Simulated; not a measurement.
# Cl₂F₂H₆OSi₂: search for a transition state

Is there a first-order saddle for this ligand exchange through a proton shuttle, which should form Si1–F7, H6–O9, Si2–H8 and break Si1–Si2, H6–F7, H8–O9, and which two structures does it connect?

Computed with an electronic-structure code, Gaussian basis. Level: PBE0-D4, def2-SVP first, then def2-TZVP.

192 further runs of the same task are left out: 2 that didn't finish, 190 set aside as unsound or not needed.

**1. Where the work starts**

The guess: 13 atoms, charge 0, spin multiplicity 1.

Atoms are counted from 1 here; the program's logs count them from 0.

Bond lengths: Si1–Si2 2.443 Å, Si1–Cl3 2.179 Å, Si1–Cl4 2.015 Å, Si1–F5 1.659 Å, Si1–F7 1.737 Å, Si2–H10 1.457 Å, Si2–H11 1.476 Å, Si2–H12 1.467 Å, H6–O9 0.980 Å, H8–O9 1.201 Å, O9–H13 0.977 Å. Angles: Si2–Si1–Cl3 85.8°, Si2–Si1–Cl4 118.8°, Si2–Si1–F5 119.5°, Si2–Si1–F7 91.6°, Cl3–Si1–Cl4 96.5°, Cl3–Si1–F5 89.8°, Cl3–Si1–F7 170.4°, Cl4–Si1–F5 121.6°, Cl4–Si1–F7 92.8°, F5–Si1–F7 83.5°, Si1–Si2–H10 99.4°, Si1–Si2–H11 117.0°, Si1–Si2–H12 117.6°, H10–Si2–H11 105.5°, H10–Si2–H12 107.7°, H11–Si2–H12 108.2°, H6–O9–H8 100.2°, H6–O9–H13 106.6° and more.

Geometry (Å):

```
atom    x (Å)    y (Å)    z (Å)
 Si1  -0.7887  -0.8283   0.5354
 Si2  -0.1318   0.1536  -1.6025
 Cl3  -0.0931  -2.7169  -0.2990
 Cl4  -2.7072  -1.3860   0.7984
  F5   0.3313  -0.9618   1.7524
  H6   0.6922   1.6741   1.3886
  F7  -1.0613   0.7418   1.2266
  H8   0.8324   0.6150   0.0934
  O9   1.4355   1.2290   0.9306
 H10  -1.1364  -0.4574  -2.4625
 H11  -0.3151   1.6101  -1.7563
 H12   1.1868  -0.2022  -2.1368
 H13   1.7553   0.5289   1.5318
```

Distances that are to change: Si1–F7 1.74 Å, H6–O9 0.98 Å, Si2–H8 2.00 Å, Si1–Si2 2.44 Å, H6–F7 1.99 Å, H8–O9 1.20 Å.

**2. Relaxing the guess with the reacting distances held**

Contents of hold/in.yaml:

```yaml
crystal:
  periodic: [false, false, false]
  atoms:
    - {symbol: Si, position_ang: [-0.788700, -0.828300, 0.535400]}
    - {symbol: Si, position_ang: [-0.131800, 0.153600, -1.602500]}
    - {symbol: Cl, position_ang: [-0.093100, -2.716900, -0.299000]}
    - {symbol: Cl, position_ang: [-2.707200, -1.386000, 0.798400]}
    - {symbol: F, position_ang: [0.331300, -0.961800, 1.752400]}
    - {symbol: H, position_ang: [0.692200, 1.674100, 1.388600]}
    - {symbol: F, position_ang: [-1.061300, 0.741800, 1.226600]}
    - {symbol: H, position_ang: [0.832400, 0.615000, 0.093400]}
    - {symbol: O, position_ang: [1.435500, 1.229000, 0.930600]}
    - {symbol: H, position_ang: [-1.136400, -0.457400, -2.462500]}
    - {symbol: H, position_ang: [-0.315100, 1.610100, -1.756300]}
    - {symbol: H, position_ang: [1.186800, -0.202200, -2.136800]}
    - {symbol: H, position_ang: [1.755300, 0.528900, 1.531800]}
basis:
  gaussian: {orbitals: def2-SVP}
hamiltonian: {xc: pbe0, dispersion: d4}
relax: {f_tol: 0.04, max_steps: 150, escape_saddle: false, constraints: [{distance: [0, 6]}, {distance: [5, 8]}, {distance: [1, 7]}, {distance: [0, 1]}, {distance: [5, 6]}, {distance: [7, 8]}]}
```

The run is started by

```bash
$ dft run in.yaml --threads 4 --pin off --events-out ev --progress --plain --max-ram 66560MiB --backend cpu
```

After this run come: A starting Hessian; Saddle search in the small basis; Saddle search in triple zeta; Checking the order of the point; Relaxing after a step of 0.30 Å one way along the mode; Relaxing after a step of 0.30 Å the other way along the mode.

Before running it: what results should come out? Wanted: imaginary mode; barrier from the start side; barrier from the end side; energy of the step; pairs that change; zero-point energy at the saddle.

The runs gave:

| quantity | value |
| --- | --- |
| imaginary mode | 672i cm⁻¹ |
| barrier from the start side | 36.8 kcal/mol |
| barrier from the end side | 56.9 kcal/mol |
| energy of the step | -20.1 kcal/mol |
| pairs that change | Si1–F7 formed, Si2–H8 formed, H6–O9 formed, Si1–Si2 broken, H6–F7 broken, H8–O9 broken |
| zero-point energy at the saddle | 1.812 eV |

In words: One imaginary mode, 672i cm⁻¹, makes this a first-order saddle. The two relaxations end on the structures that were planned. At PBE0-D4/def2-TZVP the electronic barrier is 36.8 kcal/mol, about 62 kT at 298 K, and the step runs 20.1 kcal/mol downhill. A step off the saddle overshot and began above it in energy, so the link to its end is likely but not proven.

Time and hardware: 198 of the runs behind this (inputs of 2 to 13 atoms) needed 0.15 s to 3.7 min of wall time each (median 2 s), on 4 threads of AMD EPYC 7R13, plus one NVIDIA H100 GPU for 67 of the runs. Of these: PBE0-D4/def2-TZVP relaxation (6 runs, 2 to 8 atoms), 0.7 to 23 s each on 4 threads, plus one NVIDIA H100 GPU for 2 of the runs; PBE0-D4/def2-SVP (5 runs, 13 atoms), 1.8 s to 2.4 min each on 4 threads; PBE0-D4/def2-TZVP vibrational analysis (9 runs, 2 to 13 atoms), 0.76 s to 3.3 min each on 4 threads, plus one NVIDIA H100 GPU for 5 of the runs; PBE0-D4/def2-TZVP (2 runs, 13 atoms), 91 s to 3.7 min each on one NVIDIA H100 GPU, with 4 threads. The times give a sense of scale, and aren't a controlled comparison. The hosts and some GPUs were shared, and the program was a development build.
